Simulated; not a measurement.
# ZnO (honeycomb monolayer type, one sheet): Wannier inputs, tried as typed, part 2 of 2

Aim: run 4 Wannier inputs for ZnO (honeycomb monolayer type, one sheet) as typed, and read from each log whether it ends well.

Plane waves, PAW; the settings change from run to run, as each input shows; one sheet in a cell with vacuum, so ε is a mean over the cell's height. Earlier steps stand in the parts before.

## Step 5: Run 4

input.yaml reads:

```yaml
crystal:
  lattice:
    - [3.2406025381, 0.0, 0.0]
    - [-1.620301269, 2.8064441216, 0.0]
    - [0.0, 0.0, 24.6]
  atoms:
    - { symbol: Zn, position: [0.3333333333, 0.6666666667, 0.3333333333] }
    - { symbol: O, position: [0.6666666667, 0.3333333333, 0.3333333333] }
  periodic: [true, true, false]
kpoints:
  mp_grid: { grid: [9, 9, 1] }
  band_path:
    path:
      - [0, 0, 0]
      - [0.5, 0, 0]
      - [0.3333333333333, 0.3333333333333, 0]
      - [0, 0, 0]
    npoints: 10
hamiltonian:
  xc: pbe
scf:
  occupations: { method: fixed }
  n_extra_bands: 9
output:
  forces: false
  stress: false
  eigenvalues: true
  wannier:
    kmesh: [6, 6, 1]
    projections:
      - { species: Zn, l: d, shell: 3 }
      - { species: O, l: p, shell: 2 }
      - { species: Zn, l: s, shell: 4 }
    minimise: true
    write_hr: true
    conv_tol: 1.0e-08
    max_iter: 1000
    disentanglement: { window: [-15.05, 5.6], frozen_window: [-11.05, -2.4] }
  write_density: true
  write_potential: true
  elf: true
  volumetric_format: npy
```

The run is started by

```
dft run input.yaml --threads 4 --pin off --max-ram 5529MiB --backend cpu --events-out ev --progress --plain --runs-dir out
```

Standard output:

```text
Warning: RAYON_NUM_THREADS=4 ignored (pool sized by the plan → 4); use --threads N
scf.n_extra_bands = 9 over 9 filled bands (N_el = 18.0): the run solves 18 bands
Engine: dft, aarch64-unknown-linux-gnu
Pseudopotentials: kind: paw
Pseudopotential: Zn, paw, valence charge 12, recommended cutoff 420 eV (normal), Zn.paw
Pseudopotential: O, paw, valence charge 6, recommended cutoff 420 eV (normal), O.paw
Functional definition: PBE
  parameter kappa = 0.804
  parameter beta = 0.06672455060314922
  exchange = pbe_x(kappa = kappa, mu = beta*pi^2/3)
  correlation = pbe_c(beta = beta)
Crystal: 2 atoms, lattice volume = 223.726 Å³
Basis set: ecut = 420 eV, 4463 PW (Γ)
Bands: 18, of which v1, the nominal top of the filled ones, is band 9 counted from 1 (8 counted from 0)
Symmetry: 12 space group operations
Space group: P-6m2 (ITA 187), of the structure as read, at distance tolerance 6.1e-5 Å
k-points: 12 of 81 (time reversal used)
Non-local potential: Zn, projectors of the file, l = 0: 2, l = 1: 2, l = 2: 3, l = 3: 1
Non-local potential: O, projectors of the file, l = 0: 2, l = 1: 2, l = 2: 1
PAW form: soft (Blöchl's): semilocal exchange-correlation on the pseudo side does not see the compensation charge
PAW one-centre angular grid: Zn, 590 points (default); XC on 64 Gauss nodes
PAW one-centre angular grid: O, 110 points (default); XC on 64 Gauss nodes
Initial density: superposition of atomic densities (neutral atoms: chi_scale 0, normalization atom), corrected by the library's trained network
Initial wavefunctions: pseudopotential atomic-orbital guess
Functional: x = pbe(κ = 0.804, μ = 0.2195149727645171), c = pbe(β = 0.06672455060314922)
SCF iter   1: F=—  HF=-3886.391061 eV  |F-HF|=—  |Δ(HF+E_count)|=         —  Δρ=1.74e-3  dr2=3.35e-3  ethr=1.77e-3  ⟨swp⟩=5.7  Hψ=1067  notcnv=0  defer=83
preconditioner: auto → none  [insulator: Δε(μ)=1.677 eV  Ē_g=13.494 eV  n_scr=14 (ndim 8)  ℏωp=10.5 eV  f_vac=0.840  ε∞_Penn≈1.6]
SCF iter   2: F=—  HF=-3886.392037 eV  |F-HF|=—  |Δ(HF+E_count)|=   9.76e-4  Δρ=5.02e-4  dr2=3.92e-4  ethr=1.86e-5  ⟨swp⟩=3.5  Hψ=524  notcnv=0  defer=84
SCF iter   3: F=—  HF=-3886.392230 eV  |F-HF|=—  |Δ(HF+E_count)|=   1.93e-4  Δρ=3.87e-4  dr2=1.96e-4  ethr=2.18e-6  ⟨swp⟩=2.4  Hψ=322  notcnv=0  defer=84
SCF iter   4: F=—  HF=-3886.392511 eV  |F-HF|=—  |Δ(HF+E_count)|=   2.81e-4  Δρ=2.08e-4  dr2=5.48e-5  ethr=1.09e-6  ⟨swp⟩=2.8  Hψ=307  notcnv=0  defer=84
SCF iter   5: F=—  HF=-3886.392594 eV  |F-HF|=—  |Δ(HF+E_count)|=   8.34e-5  Δρ=5.21e-5  dr2=4.17e-6  ethr=3.04e-7  ⟨swp⟩=2.9  Hψ=337  notcnv=0  defer=84
iter 6 met the thresholds in force, and the SCF goes on: an eigenvalue changes by 38.46 meV, over its tolerance of 10.00 meV (output.eigenvalues, Limitations)
SCF iter   6: F=-3886.392615 eV  HF=-3886.392614 eV  |F-HF|=1.10e-6  |Δ(HF+E_count)|=   2.01e-5  Δρ=7.78e-6  dr2=9.25e-8  ethr=5.56e-10  ⟨swp⟩=12.3  Hψ=1739  notcnv=0
SCF iter   7: F=-3886.392615 eV  HF=-3886.392615 eV  |F-HF|=5.24e-9  |Δ(HF+E_count)|=   1.14e-6  Δρ=1.66e-6  dr2=4.91e-9  ethr=5.14e-10  ⟨swp⟩=6.2  Hψ=1112  notcnv=0
SCF 1 converged in 7 iterations: F = -3886.392615 eV  dr2 = 4.91e-9
NSCF: frozen V_eff on 31 k-points
NSCF: frozen V_eff on 10 k-points
the Wannier pass solved 10 of the 36 points of its mesh, and has the states at the others by symmetry: states obtained by the crystal's operations at points that were solved too leave a residual of 1.39e-13 eV (read by the count's bands and the next), within 8.33e-6 eV
NSCF: frozen V_eff on 10 k-points
the Wannier pass solved 10 of the 36 points of its mesh, and has the states at the others by symmetry: states obtained by the crystal's operations at points that were solved too leave a residual of 2.83e-13 eV (read by the count's bands and the next), within 8.33e-6 eV
WARN: The output density's exchange-correlation potential varies sharply where the density is thin. Do not read a vacuum level from v_tot or v_xc, or from such a field of the output density. On a cell that repeats whose density bears no net charge and no dipole along the vacuum's axis use v_es (v_loc + v_h of the components); under efield.dipole_correction with no amplitude use v_es + v_field, which holds any external_charges[].barrier, or the levels of the report's work_function block, which leave it out; under a non-zero efield.amplitude the vacuum is tilted and has no level; on a cell that repeats and bears such a dipole with no correction it is tilted too, and efield.dipole_correction with no amplitude gives each side of its ramp a level where efield: is served; in a cell that repeats whose density bears a net charge (total_charge, or a fill off its count) it is curved and has none; of a slab under crystal.periodic whose density bears no net charge use v_es, which has a level on each side, short of where the two are joined; of another it falls or rises all the way out and has none; of a slab beside external_charges read slab_vacuum_level instead, which it has where they leave it neutral. The grid or the basis barely resolves most such structure, and the values can differ between equally converged runs; as a rule a tighter scf.convergence.dr2_threshold does not remove it. Where the density itself ripples (under the LDA too) a higher basis.ecutwfc lessens it. The files hold the spikes' plane waves up to the density's cutoff. Files: v_tot_of_output_density and the like, and their columns of v_z.tsv (output.write_potential); v_xc_of_output_density and the like, and their columns of v_comp_z.tsv (output.write_potential_components). Measured: with its Gaussian average of σ = 0.25 Å subtracted twice, the exchange-correlation potential is over 0.1 eV at 1534 of the grid points where the equally averaged density (valence and model cores) is under 1e-3 e/Å³, and 0.993 eV at the most among them, at an averaged density of 7.9e-4 e/Å³. The input density's (outcome.potential() and, of a run that writes arrays, v_tot and v_xc) is over 0.1 eV, so measured, at 1534 points of its own thin density, 0.991 eV at the most. See output.write_potential in the manual, Limitations
SCF converged after 7 iterations
an eigenvalue changed by more than its tolerance at an iteration that met the thresholds in force, so the SCF went on 1 time: the last check found none over its tolerance
Free energy (F): -3886.392615 eV
Harris-Foulkes:  -3886.392615 eV  (|F-HF|=5.24e-9)
Internal energy: -3886.392615 eV  (E = F + TS)
E sigma→0 (E₀):  -3886.392615 eV
Fermi energy:    -5.054556 eV
--- Per-component energies (eV) ---
  E_band       = -191.317257
  E_kinetic    = 304.947817
  E_local      = -20203.216652  (includes V_loc(G=0)·N_el)
  E_nonlocal   = 665.898634
  E_hartree    = 9810.811048
  E_xc         = -209.605998
  E_vxc        = -144.276939  (∫ρ·V_xc dr)
  E_paw        = -1988.314591  (= ΣΔE_a)
  E_vpaw       = -436.294938  (= ΣTr[D̂ρ^β])
  E_aug_tail   = 0.002120  (compensation charges beyond the density's cutoff)
  E_ewald      = 7733.085007
  E_smearing   = -0.000000  (= −TS)
  E_closure    = -0.000000  (closes the sum)
  Σ components = -3886.392615   (vs F -3886.392615, Δ=0.00e0)
--- Band table (eV; the first three rows and the last of 12) ---
  k-point 0: bands = ["-22.8113", "-11.4116", "-11.4116", "-9.9305", "-9.8911", "-9.8911", "-7.8314", "-5.0546", "-5.0546", "-3.3965", "-0.7255 (-0.7261°)", "-0.0019 (-0.0549°?)", "0.4398", "0.8188", "1.6072", "2.2493", "3.2752", "4.1700"]
  k-point 1: bands = ["-22.7525", "-11.4380", "-11.3247", "-9.9953", "-9.9135", "-9.8962", "-7.6094", "-5.7015", "-5.2736", "-2.7669", "-0.5662 (-0.5666°)", "0.2548 (0.1936°?)", "0.6546", "1.0718", "1.7997", "2.4988", "3.4563", "4.4138"]
  k-point 2: bands = ["-22.6007", "-11.4631", "-11.0816", "-10.1994", "-9.9094", "-9.8709", "-7.0902", "-6.8277", "-5.8300", "-1.6534", "-0.1288 (-0.1289°)", "1.0007 (0.9206°?)", "1.3005", "1.8133", "2.3803", "3.2304", "4.0035", "5.1204"]
  k-point 11: bands = ["-22.2231", "-10.9491", "-10.4489", "-10.0954", "-10.0285", "-9.2087", "-9.0158", "-8.8278", "-5.9038", "1.7349", "2.3497", "3.9217", "4.5207 (4.5207°)", "4.8643 (4.8643°)", "5.7626 (5.7612°)", "6.3224", "6.4455", "6.4746"]
  ° read free of the cell's end (the report's vacuum.weakly_bound_levels)
  °? not known for the slab's own: over its row's bound_up_to_ev there, or no deeper under its free states than its continued_xc_part_ev in size
Wannier search: line search 1 of at most 1000: gauge-dependent spread (as the search counts it) 0.3996160 Å², largest recent change 1.1e-1 Å² and fall left 6.7e-5 Å² against conv_tol 1.0e-8 Å², 0 stops escaped
```

Run time: 5.8 s. Hardware: 4 threads of Arm Neoverse V1, shared host; peak memory 0.45 GiB.

The windows are typed on the program's own energy scale, on which the last band filled by count tops at -5.05 eV.

The head of wannier.spreads.toml:

```toml
omega_i_ang2 = 6.5646407072930195
omega_d_ang2 = 0.03193974962013417
omega_od_ang2 = 0.3672312241927171
omega_total_ang2 = 6.963811681105871
least_projectability = 0.5197486314987614
b_vectors_match_mmn = true
n_iter = 10
converged = true
rejected_fitted_steps = 0
dis_converged = true
dis_n_iter = 101
dis_n_moved = 0
dis_level_miss = 0.00057783973537974
```

The functions (centres in Å, on-site energies from the top of the filled bands):

| n | x | y | z | spread (Å²) | on-site (eV) | nearest atoms | distance (Å) |
| --- | --- | --- | --- | --- | --- | --- | --- |
| 1 | 0.000 | 1.871 | 8.200 | 0.312 | -4.773 | Zn1 | 0.00 |
| 2 | 0.000 | 1.871 | 8.200 | 0.311 | -4.853 | Zn1 | 0.00 |
| 3 | 0.000 | 1.871 | 8.200 | 0.311 | -4.853 | Zn1 | 0.00 |
| 4 | 0.000 | 1.846 | 8.200 | 0.340 | -4.368 | Zn1 | 0.03 |
| 5 | 0.000 | 1.894 | 8.200 | 0.339 | -4.373 | Zn1 | 0.02 |
| 6 | 1.620 | 0.935 | 8.200 | 0.953 | -1.940 | O2 | 0.00 |
| 7 | 1.620 | 0.953 | 8.200 | 0.831 | -3.070 | O2 | 0.02 |
| 8 | 1.620 | 0.918 | 8.200 | 0.831 | -3.070 | O2 | 0.02 |
| 9 | 0.000 | 1.873 | 8.200 | 2.737 | 3.789 | Zn1 | 0.00 |

Along the path each interpolated band stays within 0.00, 0.00, 0.00, 0.00, 0.00, 0.00, 0.01, 0.00, 0.42 eV of the nearest computed level, from the lowest band up; bands outside the frozen window needn't match, and between the mesh's points a coarse mesh lets the others stray too.

## Step 6: Summary

What follows sums up all 2 parts.

```tsv
run	settings	ended	result	fault	time
1	PBE, 3 functions, 1×1×1	converged	spread 1.89 Å²	the Wannier mesh is a single point	2.7 s
2	PBE, 5 functions, 3×3×1	converged	spread 2.77 Å²		2.9 s
3	PBE, 4 functions, 6×6×1	converged	spread 4.97 Å²		3.2 s
4	PBE, 9 functions, 6×6×1, window -15.05 to 5.6 eV, frozen -11.05 to -2.4 eV	converged	spread 6.96 Å²		5.8 s
```

In words: 4 converged. Over the sound inputs the mean spread of a function spans 0.55 to 1.24 Å². These values shouldn't be quoted for the material: the settings weren't chosen for accuracy.
